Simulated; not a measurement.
# Si5C: a trial structure relaxed

The task: take a trial cell of Si5C to zero force and stress.

Computed with an electronic-structure code (DFT PBE, scalar-relativistic, plane waves, PAW, unless a step's input says otherwise).

### 1 The starting structure

Symmetry: F-43m, No. 216, cubic system. Conventional cell: a = 7.356 Å, b = 7.356 Å, c = 7.356 Å, α = 90.00°, β = 90.00°, γ = 90.00°. Around Si (site symmetry -43m) lie 12 Si at 3.05 Å and 4 C at 3.19 Å. Si (site symmetry 3m) is surrounded by 6 Si at 2.60 Å. Around C (site symmetry -43m) lie 16 Si at 3.05 to 3.19 Å.

As a file:

```xyz
6
Lattice="0.0000 3.6780 3.6780 3.6780 0.0000 3.6780 3.6780 3.6780 0.0000" Properties=species:S:1:pos:R:3 pbc="T T T"
Si    5.5170    5.5170    5.5170
Si    4.5975    4.5975    2.7585
Si    4.5975    2.7585    4.5975
Si    2.7585    4.5975    4.5975
Si    2.7585    2.7585    2.7585
C     0.0000    0.0000    0.0000
```

A structure generator made this guess: species swapped into a database cell of ZrNi5 (F-43m, No. 216), with C on the Zr sites and Si on the Ni sites. Lengths come from tabulated atomic sizes and are only a guess.

### 2 Probe: one point on a coarse mesh

input.yaml

```yaml
crystal:
  lattice:
    - [0.0, 3.67801516, 3.67801516]
    - [3.67801516, 0.0, 3.67801516]
    - [3.67801516, 3.67801516, 0.0]
  atoms:
    - { symbol: Si, position: [0.75, 0.75, 0.75] }
    - { symbol: Si, position: [0.375, 0.375, 0.875] }
    - { symbol: Si, position: [0.375, 0.875, 0.375] }
    - { symbol: Si, position: [0.875, 0.375, 0.375] }
    - { symbol: Si, position: [0.375, 0.375, 0.375] }
    - { symbol: C, position: [0.0, 0.0, 0.0] }
basis:
  ecutwfc: 420
kpoints:
  mp_grid: { grid: [4, 4, 4] }
hamiltonian:
  xc: pbe
scf:
  occupations: { method: gaussian, width: 0.1 }
  lower_state_search: "off"
output:
  forces: true
  stress: true
  eigenvalues: true
```

Run with:

```
dft run input.yaml --threads 1 --pin off --max-ram 2560MiB --backend cpu --events-out ev --progress --plain --runs-dir out
```

Output, cut to the lines that bear on the results:

```text
[...]
SCF converged after 6 iterations
Free energy (F): -3421.028629 eV
[...]
E sigma→0 (E₀):  -3421.017081 eV
Entropy (-TS):   -0.023097 eV (-3.849 meV/atom)
Fermi energy:    7.576142 eV
[...]
--- Forces (eV/Å), atoms counted from 1 ---
  atom   1  Si     0.00000000    -0.00000000     0.00000000
  atom   2  Si     0.05257695     0.05257695    -0.05257695
  atom   3  Si     0.05257695    -0.05257695     0.05257695
  atom   4  Si    -0.05257695     0.05257695     0.05257695
  atom   5  Si    -0.05257695    -0.05257695    -0.05257695
  atom   6  C     -0.00000000    -0.00000000    -0.00000000
[...]
--- Stress (GPa, compression-positive) ---
       -9.815950       0.000000      -0.000000
        0.000000      -9.815950       0.000000
        0.000000       0.000000      -9.815950
  P = ⅓ Tr σ = -9.8160 GPa (-98.160 kbar)
--- Band table (eV; the first three rows and the last of 8) ---
  k-point 0: bands = ["-5.4935", "-0.4613", "0.8516", "2.4962", "2.5464", "2.5464", "2.5464", "3.1733", "3.1733", "3.1733", "5.9869", "5.9869", "5.9869", "6.0451", "6.0451", "10.9858", "10.9858", "10.9858"]
[...]
```

It took 0.54 s on 1 thread of AMD EPYC 9B45 (Zen 5), shared host; peak memory 0.35 GiB.

Read-out: pressure -9.8 GPa, largest force 0.09 eV/Å, gap on this mesh none (metal). A guess like this is first relaxed loosely on the coarse mesh.

### 3 Spin check on a coarse mesh

Changes to input.yaml since step 2:

```diff
@@ -11,3 +11,3 @@
     - { symbol: Si, position: [0.375, 0.375, 0.375] }
-    - { symbol: C, position: [0.0, 0.0, 0.0] }
+    - { symbol: C, position: [0.0, 0.0, 0.0], spin: 1.0 }
 basis:
@@ -25 +25,4 @@
   eigenvalues: true
+  populations: true
+magnetization:
+  spin_polarized: true
```

Run with:

```
dft run input.yaml --threads 1 --pin off --max-ram 2560MiB --backend cpu --events-out ev --progress --plain --runs-dir out
```

Output, cut to the lines that bear on the results:

```text
[...]
SCF converged after 25 iterations
Magnetization: -0.0000 μB (12.0000 up, 12.0000 down)
Absolute magnetization: 0.0000 μB (∫|ρ↑−ρ↓|, with the PAW one-centre terms)
Spin contamination: 0.0000 ħ² per cell (⟨S²⟩ above its minimum at these occupations)
[...]
--- Löwdin populations: 6 sites ---
  site symbol       q [e]    m [muB]
     0     Si      3.8086    -0.0000
     1     Si      3.8168     0.0000
     2     Si      3.8168     0.0000
     3     Si      3.8168     0.0000
     4     Si      3.8168     0.0000
     5      C      4.4727    -0.0000
  spilling = 0.018814 (of n_electrons = 24.000000)
```

Run time: 2.6 s. Hardware: 1 thread of AMD EPYC 9B45 (Zen 5), shared host; peak memory 0.38 GiB.

Per atom:

```csv
atom,Löwdin electrons
Si1,3.81
Si2,3.82
Si3,3.82
Si4,3.82
Si5,3.82
C6,4.47
```

The Löwdin counts miss 0.45 of the 24 electrons, which the atomic orbitals do not span, so they are no charges.

The same cell is solved with trial moments on C. The largest site moment that stays is 0.00 μB and the cell's total 0.00 μB. The workflow keeps spin only above 0.25 μB on a site, so the next run goes without spin.

### 4 Coarse relaxation

Changes to input.yaml since step 3:

```diff
@@ -11,3 +11,3 @@
     - { symbol: Si, position: [0.375, 0.375, 0.375] }
-    - { symbol: C, position: [0.0, 0.0, 0.0], spin: 1.0 }
+    - { symbol: C, position: [0.0, 0.0, 0.0] }
 basis:
@@ -25,4 +25,6 @@
   eigenvalues: true
-  populations: true
-magnetization:
-  spin_polarized: true
+relax:
+  adjacent_minimum: "off"
+  f_tol: 0.04
+  max_steps: 70
+  cell: { stress_tol: 0.4 }
```

Run with:

```
dft run input.yaml --threads 1 --pin off --max-ram 2560MiB --backend cpu --events-out ev --progress --plain --runs-dir out
```

Output:

```text
Warning: RAYON_NUM_THREADS=1 ignored (pool sized by the plan → 1); use --threads N
Engine: dft, x86_64-unknown-linux-gnu
Pseudopotentials: kind: paw
Pseudopotential: Si, paw, valence charge 4, recommended cutoff 420 eV (normal), Si.paw
Pseudopotential: C, paw, valence charge 4, recommended cutoff 420 eV (normal), C.paw
Functional definition: PBE
  parameter kappa = 0.804
  parameter beta = 0.06672455060314922
  exchange = pbe_x(kappa = kappa, mu = beta*pi^2/3)
  correlation = pbe_c(beta = beta)
Crystal: 6 atoms, lattice volume = 99.511 Å³
Basis set: ecut = 420 eV, 1917 PW (Γ), exchange–correlation on 72×72×72 points (8 copies of the dense FFT grid, shifted against one another)
Bands: 18, of which v1, the nominal top of the filled ones, is band 12 counted from 1 (11 counted from 0)
Symmetry: 24 space group operations
Space group: F-43m (ITA 216), of the structure as read, at distance tolerance 4.6e-5 Å
k-points: 8 of 64 (time reversal used)
Non-local potential: Si, projectors of the file, l = 0: 2, l = 1: 2, l = 2: 2
Non-local potential: C, projectors of the file, l = 0: 2, l = 1: 2, l = 2: 1
PAW form: soft (Blöchl's): semilocal exchange-correlation on the pseudo side does not see the compensation charge
PAW one-centre angular grid: Si, 110 points (default); XC on 64 Gauss nodes
PAW one-centre angular grid: C, 110 points (default); XC on 64 Gauss nodes
Initial density: superposition of atomic densities (neutral atoms: chi_scale 0, normalization atom), corrected by the library's trained network
Initial wavefunctions: pseudopotential atomic-orbital guess
Functional: x = pbe(κ = 0.804, μ = 0.2195149727645171), c = pbe(β = 0.06672455060314922)
SCF iter   1: F=—  HF=-3421.039795 eV  |F-HF|=—  |Δ(HF+E_count)|=         —  Δρ=7.06e-3  dr2=1.30e-1  ethr=1.77e-3  ⟨swp⟩=6.1  Hψ=843  notcnv=0
preconditioner: auto → none  [insulator: Δε(μ)=0.168 eV  Ē_g=6.841 eV  σ=0.100 eV  W_gap=0.70  n_scr=14 (ndim 8)  ℏωp=18.2 eV  f_vac=0.000  D(μ)=3.93/eV (n_scr^D=26)  ε∞_Penn≈8.1]
SCF iter   2: F=—  HF=-3421.028933 eV  |F-HF|=—  |Δ(HF+E_count)|=   1.09e-2  Δρ=2.25e-3  dr2=9.20e-3  ethr=5.41e-4  ⟨swp⟩=1.0  Hψ=208  notcnv=0
SCF iter   3: F=—  HF=-3421.028496 eV  |F-HF|=—  |Δ(HF+E_count)|=   4.37e-4  Δρ=5.31e-4  dr2=3.06e-4  ethr=3.83e-5  ⟨swp⟩=1.1  Hψ=141  notcnv=0
SCF iter   4: F=—  HF=-3421.028610 eV  |F-HF|=—  |Δ(HF+E_count)|=   1.15e-4  Δρ=1.22e-4  dr2=1.36e-5  ethr=1.27e-6  ⟨swp⟩=2.0  Hψ=194  notcnv=0
SCF iter   5: F=—  HF=-3421.028629 eV  |F-HF|=—  |Δ(HF+E_count)|=   1.91e-5  Δρ=4.73e-5  dr2=4.36e-6  ethr=5.65e-8  ⟨swp⟩=2.1  Hψ=232  notcnv=0
SCF iter   6: F=-3421.028629 eV  HF=-3421.028629 eV  |F-HF|=9.84e-9  |Δ(HF+E_count)|=   4.90e-8  Δρ=7.97e-6  dr2=4.71e-8  ethr=4.17e-10  ⟨swp⟩=6.1  Hψ=762  notcnv=0
SCF 1 converged in 6 iterations: F = -3421.028629 eV  dr2 = 4.71e-8
relax step   1: F+E_penalty+E_count = -3421.02862921 eV  Δ(F+E_penalty+E_count) = +0.000e0 eV  max|allowed force component| = 5.258e-2 eV/Å  Δτ_max = 0.0000 Å  P = -9.816 GPa  Ω = 99.511 Å³  (6 SCF iters, dr2 threshold 1.00e-7 eV, accepted)
Crystal: 6 atoms, lattice volume = 87.649 Å³
Basis set: ecut = 420 eV, 1687 PW (Γ), exchange–correlation on 72×72×72 points (8 copies of the dense FFT grid, shifted against one another)
Initial density: handed on by an earlier stage of this run
Initial wavefunctions: those handed on with the density
iter 1 solved again at ethr=8.42e-4 eV; its pass at ethr=3.10e-3 eV (dr2=2.02e-1 eV) is discarded
SCF iter   1: F=—  HF=-3421.548065 eV  |F-HF|=—  |Δ(HF+E_count)|=         —  Δρ=9.42e-3  dr2=2.08e-1  ethr=8.42e-4  ⟨swp⟩=1.0  Hψ=989  notcnv=0
preconditioner: auto → Kerker (q_TF=auto, 2.199 Å⁻¹)  [metal: Δε(μ)=0.059 eV  Ē_g=7.466 eV  σ=0.100 eV  W_gap=0.32  n_scr=14 (ndim 8)  ℏωp=19.4 eV  f_vac=0.000  D(μ)=4.67/eV (n_scr^D=58)]
SCF iter   2: F=—  HF=-3421.522121 eV  |F-HF|=—  |Δ(HF+E_count)|=   2.59e-2  Δρ=4.83e-3  dr2=5.48e-2  ethr=8.42e-4  ⟨swp⟩=1.0  Hψ=144  notcnv=0
preconditioner: auto → none  [insulator: Δε(μ)=0.102 eV  Ē_g=7.453 eV  σ=0.100 eV  W_gap=0.52  n_scr=14 (ndim 8)  ℏωp=19.4 eV  f_vac=0.000  D(μ)=4.31/eV (n_scr^D=50)  ε∞_Penn≈7.8]
SCF iter   3: F=—  HF=-3421.511933 eV  |F-HF|=—  |Δ(HF+E_count)|=   1.02e-2  Δρ=4.16e-4  dr2=2.11e-4  ethr=2.28e-4  ⟨swp⟩=2.1  Hψ=231  notcnv=0
SCF iter   4: F=—  HF=-3421.511924 eV  |F-HF|=—  |Δ(HF+E_count)|=   8.73e-6  Δρ=6.48e-5  dr2=3.16e-6  ethr=8.80e-7  ⟨swp⟩=2.6  Hψ=242  notcnv=0
iter 5 did not close the SCF: its close was put off for the readings that it lacked (scf_convergence_deferred on its scf_iter line)
SCF iter   5: F=-3421.511925 eV  HF=-3421.511925 eV  |F-HF|=4.53e-8  |Δ(HF+E_count)|=   7.97e-7  Δρ=7.27e-6  dr2=7.50e-8  ethr=1.32e-8  ⟨swp⟩=2.6  Hψ=242  notcnv=0
SCF iter   6: F=-3421.511925 eV  HF=-3421.511925 eV  |F-HF|=4.55e-8  |Δ(HF+E_count)|=   6.81e-9  Δρ=4.53e-6  dr2=5.49e-8  ethr=3.13e-10  ⟨swp⟩=2.5  Hψ=583  notcnv=0
SCF 2 converged in 6 iterations: F = -3421.511925 eV  dr2 = 5.49e-8
relax step   2: F+E_penalty+E_count = -3421.51192503 eV  Δ(F+E_penalty+E_count) = -4.833e-1 eV  max|allowed force component| = 5.496e-2 eV/Å  Δτ_max = 0.0039 Å  P = -1.998 GPa  Ω = 87.649 Å³  energy of the carried Pulay correction = +5.281e-3 eV  (6 SCF iters, dr2 threshold 6.00e-7 eV, accepted)
Crystal: 6 atoms, lattice volume = 85.035 Å³
iter 1 solved again at ethr=6.30e-5 eV; its pass at ethr=3.10e-3 eV (dr2=1.51e-2 eV) is discarded
SCF iter   1: F=—  HF=-3421.528003 eV  |F-HF|=—  |Δ(HF+E_count)|=         —  Δρ=2.62e-3  dr2=1.54e-2  ethr=6.30e-5  ⟨swp⟩=1.0  Hψ=893  notcnv=0
preconditioner: auto → none  [insulator: Δε(μ)=0.121 eV  Ē_g=7.596 eV  σ=0.100 eV  W_gap=0.58  n_scr=14 (ndim 8)  ℏωp=19.7 eV  f_vac=0.000  D(μ)=3.59/eV (n_scr^D=26)  ε∞_Penn≈7.7]
SCF iter   2: F=—  HF=-3421.525146 eV  |F-HF|=—  |Δ(HF+E_count)|=   2.86e-3  Δρ=7.74e-4  dr2=1.15e-3  ethr=6.30e-5  ⟨swp⟩=1.6  Hψ=186  notcnv=0
SCF iter   3: F=—  HF=-3421.524961 eV  |F-HF|=—  |Δ(HF+E_count)|=   1.86e-4  Δρ=2.26e-4  dr2=7.24e-5  ethr=4.79e-6  ⟨swp⟩=2.0  Hψ=224  notcnv=0
SCF iter   4: F=—  HF=-3421.524928 eV  |F-HF|=—  |Δ(HF+E_count)|=   3.25e-5  Δρ=8.02e-5  dr2=3.62e-6  ethr=3.02e-7  ⟨swp⟩=2.1  Hψ=213  notcnv=0
iter 5 did not close the SCF: its close was put off for the readings that it lacked (scf_convergence_deferred on its scf_iter line)
SCF iter   5: F=-3421.524929 eV  HF=-3421.524929 eV  |F-HF|=1.22e-7  |Δ(HF+E_count)|=   6.96e-7  Δρ=1.55e-5  dr2=8.65e-8  ethr=1.51e-8  ⟨swp⟩=2.5  Hψ=239  notcnv=0
SCF iter   6: F=-3421.524929 eV  HF=-3421.524929 eV  |F-HF|=1.97e-9  |Δ(HF+E_count)|=   1.41e-7  Δρ=1.89e-6  dr2=1.18e-9  ethr=3.60e-10  ⟨swp⟩=2.1  Hψ=511  notcnv=0
SCF 3 converged in 6 iterations: F = -3421.524929 eV  dr2 = 1.18e-9
relax step   3: F+E_penalty+E_count = -3421.52492896 eV  Δ(F+E_penalty+E_count) = -1.300e-2 eV  max|allowed force component| = 1.837e-2 eV/Å  Δτ_max = 0.0051 Å  P = +0.719 GPa  Ω = 85.035 Å³  energy of the carried Pulay correction = +6.536e-3 eV  (6 SCF iters, dr2 threshold 6.00e-7 eV, accepted)
Crystal: 6 atoms, lattice volume = 85.711 Å³
iter 1 solved again at ethr=4.37e-6 eV; its pass at ethr=3.10e-3 eV (dr2=1.05e-3 eV) is discarded
SCF iter   1: F=—  HF=-3421.526342 eV  |F-HF|=—  |Δ(HF+E_count)|=         —  Δρ=7.02e-4  dr2=1.12e-3  ethr=4.37e-6  ⟨swp⟩=1.9  Hψ=849  notcnv=0
preconditioner: auto → none  [insulator: Δε(μ)=0.150 eV  Ē_g=7.548 eV  σ=0.100 eV  W_gap=0.68  n_scr=14 (ndim 8)  ℏωp=19.6 eV  f_vac=0.000  D(μ)=3.60/eV (n_scr^D=26)  ε∞_Penn≈7.8]
SCF iter   2: F=—  HF=-3421.526138 eV  |F-HF|=—  |Δ(HF+E_count)|=   2.04e-4  Δρ=2.09e-4  dr2=8.53e-5  ethr=4.37e-6  ⟨swp⟩=1.9  Hψ=204  notcnv=0
SCF iter   3: F=—  HF=-3421.526110 eV  |F-HF|=—  |Δ(HF+E_count)|=   2.76e-5  Δρ=6.27e-5  dr2=5.91e-6  ethr=3.55e-7  ⟨swp⟩=2.0  Hψ=227  notcnv=0
iter 4 did not close the SCF: its close was put off for the readings that it lacked (scf_convergence_deferred on its scf_iter line)
SCF iter   4: F=-3421.526109 eV  HF=-3421.526109 eV  |F-HF|=3.24e-8  |Δ(HF+E_count)|=   1.61e-6  Δρ=2.20e-5  dr2=2.86e-7  ethr=2.46e-8  ⟨swp⟩=2.1  Hψ=211  notcnv=0
iter 5 did not close the SCF: its close was put off for the readings that it lacked (scf_convergence_deferred on its scf_iter line)
SCF iter   5: F=-3421.526109 eV  HF=-3421.526109 eV  |F-HF|=1.05e-8  |Δ(HF+E_count)|=   5.30e-8  Δρ=4.20e-6  dr2=5.73e-9  ethr=1.19e-9  ⟨swp⟩=2.8  Hψ=250  notcnv=0
SCF iter   6: F=-3421.526109 eV  HF=-3421.526109 eV  |F-HF|=1.34e-10  |Δ(HF+E_count)|=   1.16e-8  Δρ=4.75e-7  dr2=6.98e-11  ethr=2.39e-11  ⟨swp⟩=1.2  Hψ=415  notcnv=0
SCF 4 converged in 6 iterations: F = -3421.526109 eV  dr2 = 6.98e-11
relax step   4: F+E_penalty+E_count = -3421.52610896 eV  Δ(F+E_penalty+E_count) = -1.180e-3 eV  max|allowed force component| = 1.494e-3 eV/Å  Δτ_max = 0.0013 Å  P = -0.031 GPa  Ω = 85.711 Å³  energy of the carried Pulay correction = +6.208e-3 eV  (6 SCF iters, dr2 threshold 6.00e-7 eV, accepted)
Initial wavefunctions: pseudopotential atomic-orbital guess (no wavefunctions were taken with the density)
iter 1 solved again at ethr=3.23e-7 eV; its pass at ethr=3.10e-3 eV (dr2=7.75e-5 eV) is discarded
SCF iter   1: F=—  HF=-3421.523164 eV  |F-HF|=—  |Δ(HF+E_count)|=         —  Δρ=1.75e-4  dr2=8.82e-6  ethr=3.23e-7  ⟨swp⟩=2.9  Hψ=1219  notcnv=0
preconditioner: auto → none  [insulator: Δε(μ)=0.143 eV  Ē_g=7.550 eV  σ=0.100 eV  W_gap=0.66  n_scr=14 (ndim 8)  ℏωp=19.6 eV  f_vac=0.000  D(μ)=3.62/eV (n_scr^D=26)  ε∞_Penn≈7.8]
SCF iter   2: F=—  HF=-3421.523159 eV  |F-HF|=—  |Δ(HF+E_count)|=   5.19e-6  Δρ=8.41e-5  dr2=1.19e-6  ethr=3.68e-8  ⟨swp⟩=1.1  Hψ=152  notcnv=0
SCF iter   3: F=—  HF=-3421.523169 eV  |F-HF|=—  |Δ(HF+E_count)|=   9.88e-6  Δρ=1.04e-5  dr2=1.49e-8  ethr=4.96e-9  ⟨swp⟩=2.1  Hψ=228  notcnv=0
iter 4 did not close the SCF: its close was put off for the readings that it lacked (scf_convergence_deferred on its scf_iter line)
SCF iter   4: F=-3421.523169 eV  HF=-3421.523169 eV  |F-HF|=8.57e-10  |Δ(HF+E_count)|=   7.80e-8  Δρ=8.54e-7  dr2=1.16e-9  ethr=6.23e-11  ⟨swp⟩=2.0  Hψ=237  notcnv=0
iter 5 did not close the SCF: its close was put off for the readings that it lacked (scf_convergence_deferred on its scf_iter line)
SCF iter   5: F=-3421.523169 eV  HF=-3421.523169 eV  |F-HF|=2.09e-11  |Δ(HF+E_count)|=  2.88e-10  Δρ=3.45e-7  dr2=6.50e-11  ethr=4.83e-12  ⟨swp⟩=2.2  Hψ=239  notcnv=0
SCF iter   6: F=-3421.523169 eV  HF=-3421.523169 eV  |F-HF|=2.27e-12  |Δ(HF+E_count)|=  1.82e-12  Δρ=8.65e-8  dr2=6.03e-12  ethr=1.00e-12  ⟨swp⟩=1.6  Hψ=410  notcnv=0
SCF 5 converged in 6 iterations: F = -3421.523169 eV  dr2 = 6.03e-12
relax step   5: F+E_penalty+E_count = -3421.52316918 eV  Δ(F+E_penalty+E_count) = +2.940e-3 eV  max|allowed force component| = 1.611e-3 eV/Å  Δτ_max = 0.0000 Å  P = -0.095 GPa  Ω = 85.711 Å³  stress off target by 9.49e-2 GPa  SCF on the basis re-selected at this cell (its energy is not comparable with the rows above)  (6 SCF iters)
basis re-selected at this cell: Δ(F+E_penalty+E_count) = +2.940e-3 eV, ΔP = -0.064 GPa vs the last step (what re-selecting the basis moved, of the pressure what is left beyond the Pulay correction that the steps carried, after the strain that the cell walked since its last selection, with what the two solves' SCF thresholds leave and, on support functions, any second-order correction that the steps lacked; it is no measure of the basis error at this ecutwfc). This SCF's stress stands 9.49e-2 GPa from its target on what of the cell is left free (relax.cell.stress_tol is 4.00e-1 GPa) and its largest allowed force component is 1.61e-3 eV/Å (relax.f_tol is 4.00e-2 eV/Å): within both
SCF converged after 6 iterations
Free energy (F): -3421.523169 eV
Harris-Foulkes:  -3421.523169 eV  (|F-HF|=2.27e-12)
Internal energy: -3421.505060 eV  (E = F + TS)
E sigma→0 (E₀):  -3421.514115 eV
Entropy (-TS):   -0.018109 eV (-3.018 meV/atom)
Fermi energy:    9.384572 eV
--- Per-component energies (eV) ---
  E_band       = 91.008728
  E_kinetic    = 279.785969
  E_local      = -84.889308  (includes V_loc(G=0)·N_el)
  E_nonlocal   = 156.172739
  E_hartree    = 23.444224
  E_xc         = -324.231446
  E_vxc        = -293.374921  (∫ρ·V_xc dr)
  E_paw        = -2657.981294  (= ΣΔE_a)
  E_vpaw       = -13.574235  (= ΣTr[D̂ρ^β])
  E_aug_tail   = 0.000036  (compensation charges beyond the density's cutoff)
  E_ewald      = -813.805981
  E_smearing   = -0.018109  (= −TS)
  E_closure    = 0.000000  (closes the sum)
  Σ components = -3421.523169   (vs F -3421.523169, Δ=0.00e0)
--- Forces (eV/Å), atoms counted from 1 ---
  atom   1  Si     0.00000000    -0.00000000    -0.00000000
  atom   2  Si     0.00161071     0.00161071    -0.00161071
  atom   3  Si     0.00161071    -0.00161071     0.00161071
  atom   4  Si    -0.00161071     0.00161071     0.00161071
  atom   5  Si    -0.00161071    -0.00161071    -0.00161071
  atom   6  C     -0.00000000    -0.00000000    -0.00000000
  max |Σ_I F_I| component: 2.57e-16 eV/Å
--- Stress (GPa, compression-positive) ---
       -0.094933      -0.000000      -0.000000
       -0.000000      -0.094933      -0.000000
       -0.000000      -0.000000      -0.094933
  P = ⅓ Tr σ = -0.0949 GPa (-0.949 kbar)
--- Band table (eV; the first three rows and the last of 8) ---
  k-point 0: bands = ["-4.9194", "1.1004", "1.9821", "4.2928", "4.2928", "4.2928", "4.3058", "4.3058", "4.3058", "4.4825", "7.3616", "7.3616", "7.3616", "7.5255", "7.5255", "13.3614", "13.3614", "13.3614"]
  k-point 1: bands = ["-4.4077", "-0.2879", "1.1285", "2.8525", "3.3920", "3.3920", "4.9609", "4.9854", "4.9854", "6.5686", "6.5686", "8.1616", "9.2862", "10.2389", "10.2389", "10.9182", "12.5525", "12.5525"]
  k-point 2: bands = ["-3.2687", "-2.2920", "0.9433", "2.2817", "3.2006", "3.2006", "4.3055", "4.3055", "6.9382", "7.9347", "8.9191", "8.9191", "9.4301", "9.4301", "11.1736", "12.7612", "12.7788", "12.7788"]
  k-point 7: bands = ["-2.0744", "-2.0073", "-0.9645", "-0.3018", "3.3840", "4.5929", "4.7562", "4.7988", "8.6483", "9.4544", "9.5670", "9.6889", "9.7408", "9.7798", "10.4308", "11.2783", "12.4174", "13.5113"]
--- Relaxed structure (4 steps of the walk, 4 accepted, 1 SCFs on fresh bases) ---
  F+E_penalty+E_count = -3421.52316918 eV   max|allowed force component| = 1.611e-3 eV/Å   (the final SCF, on the basis selected at the relaxed cell)
  cell:  # Å, volume = 85.7112 Å³
    - [1.528611609868677e-34, 3.499471963011266, 3.499471963011266]
    - [3.499471963011266, 1.5286116098686771e-33, 3.499471963011266]
    - [3.499471963011266, 3.499471963011266, 8.662132455922504e-34]
  atoms:
    - { symbol: Si, position: [0.75, 0.75, 0.75] }
    - { symbol: Si, position: [0.37439940673691835, 0.37439940673691835, 0.8768017797892451] }
    - { symbol: Si, position: [0.37439940673691835, 0.8768017797892451, 0.3743994067369183] }
    - { symbol: Si, position: [0.8768017797892451, 0.37439940673691835, 0.3743994067369183] }
    - { symbol: Si, position: [0.37439940673691835, 0.37439940673691835, 0.37439940673691835] }
    - { symbol: C, position: [2.7021421832454265e-20, 7.615127970962587e-20, -8.597725128506953e-20] }
```

Wall time 2.7 s (1 thread of AMD EPYC 9B45 (Zen 5), shared host); peak memory 0.37 GiB.

Relaxation path:

| step | energy from step 1 (eV/cell) | largest force component (eV/Å) | pressure (GPa) | volume (Å³) |
| --- | --- | --- | --- | --- |
| 1 | 0.0000 | 0.0526 | -9.82 | 99.51 |
| 2 | -0.4833 | 0.0550 | -2.00 | 87.65 |
| 3 | -0.4963 | 0.0184 | 0.72 | 85.04 |
| 4 | -0.4975 | 0.0015 | -0.03 | 85.71 |
| 5 | -0.4945 | 0.0016 | -0.09 | 85.71 |

Step 1 is the start. Step 5 repeats the geometry before it on a plane-wave basis chosen anew for that cell, so its energy need not be comparable with the rows above.

Lengths and angles in the start's conventional setting:

|  | before | after | change |
| --- | --- | --- | --- |
| a (Å) | 7.356 | 6.999 | -4.9 % |
| b (Å) | 7.356 | 6.999 | -4.9 % |
| c (Å) | 7.356 | 6.999 | -4.9 % |
| volume (Å³/atom) | 16.59 | 14.29 | -13.9 % |
| shortest distance (Å) | 2.601 | 2.463 | -5.3 % |
| space group (0.01 Å) | F-43m | F-43m | same |

Forces and stress were held to the start's 24 operations: a distortion of lower symmetry was not tested.

[end of part 1 of 2]
